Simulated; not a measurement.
# CH5Ga: molecular dynamics, part 2 of 2

Purpose: to follow the molecule's vibrations and see whether its bonds hold. The start is relaxed first. Runs: 150 steps of 0.25 fs at constant energy, with velocities drawn for 200 K; 150 steps of 0.25 fs under a Langevin thermostat at 300 K.

RKS PBE0-D4/def2-mTZVP. Earlier steps stand in the parts before.

## (7) Run 2

150 steps of 0.25 fs under a Langevin thermostat at 300 K, from the relaxed start.

File input.yaml:

```yaml
crystal:
  periodic: [false, false, false]
  atoms:
    - { symbol: Ga, position_ang: [0.004112, 0.000879, -0.009042] }
    - { symbol: H, position_ang: [-0.001295, -0.001344, 1.56925] }
    - { symbol: H, position_ang: [1.39056, -0.001536, -0.761556] }
    - { symbol: C, position_ang: [-1.699459, 0.002713, -0.997034] }
    - { symbol: H, position_ang: [-2.272668, -0.899567, -0.763509] }
    - { symbol: H, position_ang: [-2.319741, 0.849907, -0.690962] }
    - { symbol: H, position_ang: [-1.563209, 0.04895, -2.077847] }
basis:
  gaussian: { orbitals: def2-mTZVP }
hamiltonian:
  xc: pbe0
  dispersion: d4
md:
  timestep: 0.25
  n_steps: 150
  ensemble: nvt_langevin
  temperature: 300.0
  initial_velocities: maxwell_boltzmann
  seed: 565517
  friction: 0.02
```

Command:

```console
> dft run input.yaml --threads 1 --pin off --max-ram 2048MiB --backend cpu --events-out ev --progress --plain --runs-dir out
```

The program printed (excerpt; [...] marks lines left out):

```text
Warning: RAYON_NUM_THREADS=1 ignored (pool sized by the plan → 1); use --threads N
[...]
Functional definition: PBE0
[...]
725 factors; integrals over basis functions are off by at most 6.4e-4 eV
[...]
mean field -53487.88091020 eV, -1965.6433680620 hartree, gradient 2.4e-5 eV, S^2 0.000000; 0 other end points of the search recorded, 0 dependent functions left out
[...]
reference -53487.88094011 eV, -1965.6433691612 hartree; 21, 21 occupied and 49, 49 virtual orbitals, 725 factors
md step     0: t =     0.00 fs  T =   257.1 K  F+E_penalty+E_count = -53487.95540861 eV  E_kin = 0.232668 eV  (23 SCF iters)
[...]
md step    18: t =     4.50 fs  T =   185.0 K  F+E_penalty+E_count = -53487.83024617 eV  E_kin = 0.167409 eV  (22 SCF iters)
[...]
md step    36: t =     9.00 fs  T =   212.5 K  F+E_penalty+E_count = -53487.83177886 eV  E_kin = 0.192266 eV  (21 SCF iters)
[...]
md step    54: t =    13.50 fs  T =   138.0 K  F+E_penalty+E_count = -53487.78210552 eV  E_kin = 0.124871 eV  (21 SCF iters)
[...]
md step    72: t =    18.00 fs  T =   244.1 K  F+E_penalty+E_count = -53487.86684565 eV  E_kin = 0.220877 eV  (22 SCF iters)
md step    73: t =    18.25 fs  T =   256.4 K  F+E_penalty+E_count = -53487.86398181 eV  E_kin = 0.231952 eV  (22 SCF iters)
md step    74: t =    18.50 fs  T =   256.1 K  F+E_penalty+E_count = -53487.85890083 eV  E_kin = 0.231758 eV  (22 SCF iters)
```

## (8) The log goes on: dynamics from the start

The log, continued (excerpt; [...] marks lines left out):

```text
md step    75: t =    18.75 fs  T =   258.4 K  F+E_penalty+E_count = -53487.85209243 eV  E_kin = 0.233840 eV  (22 SCF iters)
[...]
md step    94: t =    23.50 fs  T =   281.4 K  F+E_penalty+E_count = -53487.84541917 eV  E_kin = 0.254661 eV  (22 SCF iters)
[...]
md step   113: t =    28.25 fs  T =   215.6 K  F+E_penalty+E_count = -53487.79252604 eV  E_kin = 0.195042 eV  (21 SCF iters)
[...]
md step   132: t =    33.00 fs  T =   244.8 K  F+E_penalty+E_count = -53487.83886152 eV  E_kin = 0.221484 eV  (22 SCF iters)
[...]
md step   149: t =    37.25 fs  T =   227.7 K  F+E_penalty+E_count = -53487.78596884 eV  E_kin = 0.206056 eV  (21 SCF iters)
[...]
md step   150: t =    37.50 fs  T =   222.0 K  F+E_penalty+E_count = -53487.78397254 eV  E_kin = 0.200855 eV  (24 SCF iters)
Total energy: -53487.78400271 eV, -1965.6398067773 hartree
Atom 0 at     0.038159    -0.016749    -0.016951 Å, force    -1.618490     0.216978     0.120701 eV/Å
Atom 1 at     0.011178    -0.051837     1.573700 Å, force    -0.203736     0.062826    -0.202540 eV/Å
Atom 2 at     1.366901    -0.220547    -0.660103 Å, force     1.361855    -0.171801    -0.653048 eV/Å
Atom 3 at    -1.618072     0.145842    -1.183510 Å, force     1.331052     0.363185     0.192684 eV/Å
Atom 4 at    -2.146769    -0.780720    -1.040772 Å, force    -0.550647    -0.373497    -0.128383 eV/Å
Atom 5 at    -2.223144     0.974353    -0.880131 Å, force    -0.670634     0.385873     0.636405 eV/Å
Atom 6 at    -1.448105     0.350247    -2.243798 Å, force     0.350600    -0.483565     0.034182 eV/Å
Dipole moment:    -0.093526     0.032010    -0.063649 e Å
```

Run time: 5 min. Hardware: 1 thread of Arm Neoverse V1, shared host; peak memory 0.12 GiB.

## (9) What the atoms did

One step in 8; energies are changes from step 0:

```tsv
time (fs)	T (K)	potential energy change (meV/atom)
0.0	257	0.0
2.0	213	10.5
4.0	192	18.5
6.0	242	12.4
8.0	278	13.0
10.0	184	21.8
12.0	157	25.2
14.0	150	23.9
16.0	209	17.3
18.0	244	12.7
20.0	165	20.5
22.0	197	22.6
24.0	283	13.9
26.0	293	15.5
28.0	216	22.7
30.0	212	25.1
32.0	209	19.6
34.0	256	15.9
36.0	237	21.1
37.5	222	24.5
```

time (fs), T (K) and a bar:
```
      0.0        257 #######################
      1.8        218 ################
      3.2        180 #########
      5.0        197 ############
      6.5        251 ######################
      8.2        275 ###########################
      9.8        188 ##########
     11.5        184 ##########
     13.0        134 
     14.8        146 ##
     16.2        204 #############
     18.0        244 #####################
     19.5        204 #############
     21.2        140 #
     22.8        231 ##################
     24.5        273 ##########################
     26.0        293 ##############################
     27.8        219 ################
     29.2        225 #################
     31.0        214 ###############
     32.5        234 ###################
     34.2        248 ######################
     35.8        247 #####################
     37.5        222 #################
```

## (10) Snapshots as a file

Positions (Å) and forces (eV/Å):

```xyz
7
time_fs=4.8 T=189 dE=0.1205
Ga    0.001   -0.003   -0.011   -0.917    0.291    0.483
H    -0.112    0.059    1.526    0.056   -0.066    0.595
H     1.331    0.014   -0.682    1.312   -0.072   -0.641
C    -1.659    0.024   -1.009   -0.400    0.986    0.228
H    -2.222   -0.853   -0.745   -0.365   -0.637   -0.116
H    -2.319    0.873   -0.703    0.563   -0.435   -0.272
H    -1.470    0.069   -2.074   -0.250   -0.068   -0.277
7
time_fs=9.5 T=186 dE=0.1397
Ga   -0.003   -0.004   -0.014    1.280    0.401    0.705
H    -0.216    0.102    1.565    0.269   -0.134   -0.128
H     1.500    0.000   -0.672   -0.773   -0.111    0.336
C    -1.625    0.055   -1.015   -0.578   -1.003   -1.006
H    -2.237   -0.849   -0.755    0.473    0.569   -0.525
H    -2.253    0.890   -0.762   -0.233    0.587    0.262
H    -1.401    0.116   -2.095   -0.439   -0.310    0.356
7
time_fs=14.0 T=150 dE=0.1676
Ga   -0.004   -0.005   -0.017    1.745    0.189    0.881
H    -0.261    0.069    1.570    0.295   -0.091   -0.271
H     1.569   -0.056   -0.607   -1.168   -0.019    0.383
C    -1.607    0.073   -1.034   -0.192    0.752   -0.896
H    -2.189   -0.802   -0.837   -0.607   -0.576    0.142
H    -2.199    0.961   -0.790   -0.023   -0.146    0.205
H    -1.406    0.126   -2.094   -0.050   -0.111   -0.444
7
time_fs=18.8 T=258 dE=0.1033
Ga    0.005   -0.009   -0.023   -0.196   -0.097    1.224
H    -0.266   -0.005    1.556    0.147    0.015   -0.171
H     1.461   -0.102   -0.481    0.602   -0.018   -0.356
C    -1.604    0.086   -1.066   -0.558    0.036   -1.154
H    -2.223   -0.822   -0.925    0.041    0.579    0.276
H    -2.155    1.009   -0.782    0.016   -0.696   -0.121
H    -1.414    0.119   -2.152   -0.053    0.181    0.302
7
time_fs=23.5 T=281 dE=0.1100
Ga    0.015   -0.015   -0.023   -0.786   -0.232    0.578
H    -0.243   -0.052    1.530   -0.019    0.079    0.176
H     1.470   -0.167   -0.425    0.805   -0.008   -0.491
C    -1.610    0.111   -1.107    0.434   -0.831   -0.352
H    -2.238   -0.774   -0.994   -0.098   -0.091    0.505
H    -2.166    0.961   -0.768   -0.516    0.575    0.019
H    -1.446    0.131   -2.173    0.181    0.508   -0.436
7
time_fs=28.0 T=216 dE=0.1589
Ga    0.023   -0.016   -0.021    0.747   -0.449   -0.419
H    -0.186   -0.075    1.534   -0.047    0.090    0.167
H     1.626   -0.219   -0.492   -1.216    0.243    0.110
C    -1.616    0.121   -1.146   -0.034   -0.281   -0.250
H    -2.295   -0.728   -0.995    0.413   -0.351    0.040
H    -2.245    0.919   -0.757    0.166    0.556   -0.187
H    -1.468    0.212   -2.237   -0.029    0.190    0.539
7
time_fs=32.8 T=235 dE=0.1211
Ga    0.031   -0.015   -0.017    0.067   -0.196   -0.493
H    -0.080   -0.093    1.564   -0.151    0.084   -0.121
H     1.548   -0.219   -0.569   -0.617    0.160    0.038
C    -1.621    0.132   -1.181   -0.384    0.361    1.140
H    -2.258   -0.752   -0.972    0.470    0.131   -0.502
H    -2.280    0.951   -0.832    0.435   -0.080    0.107
H    -1.483    0.332   -2.238    0.181   -0.460   -0.169
7
time_fs=37.5 T=222 dE=0.1714
Ga    0.038   -0.017   -0.017   -1.619    0.217    0.121
H     0.011   -0.052    1.574   -0.204    0.063   -0.203
H     1.367   -0.221   -0.660    1.362   -0.172   -0.653
C    -1.618    0.146   -1.183    1.331    0.363    0.193
H    -2.147   -0.781   -1.041   -0.551   -0.373   -0.128
H    -2.223    0.974   -0.880   -0.671    0.386    0.636
H    -1.448    0.350   -2.244    0.351   -0.484    0.034
```

On run 2: Against a set 300 K the second half averages 231 K with a spread of 41 K; 20 meV/atom has gone into potential energy, and a thermostat that acts over some 50 fs has not made it up in 38 fs. The bonds all hold.

## (11) Outcome

The summary covers parts 1 to 2.

| quantity | value |
| --- | --- |
| relaxation of the start | 3 moves, 0.029 eV lower |
| run 1: length | 150 steps of 0.25 fs |
| run 1: temperature, first and last step | 200 and 142 K |
| run 1: temperature, second half | mean 114 K, from 74 to 174 K |
| run 1: potential energy, second half | +8 meV/atom from this run's first step |
| run 1: largest change of the total energy | 0.02 meV/atom |
| run 1: bonds formed or broken | 0 |
| run 2: length | 150 steps of 0.25 fs |
| run 2: temperature, first and last step | 257 and 222 K |
| run 2: temperature, second half | mean 231 K, from 140 to 333 K |
| run 2: potential energy, second half | +20 meV/atom from this run's first step |
| run 2: bonds formed or broken | 0 |

What this shows: Mean temperatures of the second halves: 114 K, 231 K. No bond formed or broke in any run. A run of 38 fs with 7 atoms shows the motion but fixes no equilibrium value. The nuclei move classically, without zero-point motion, which matters most for hydrogen.
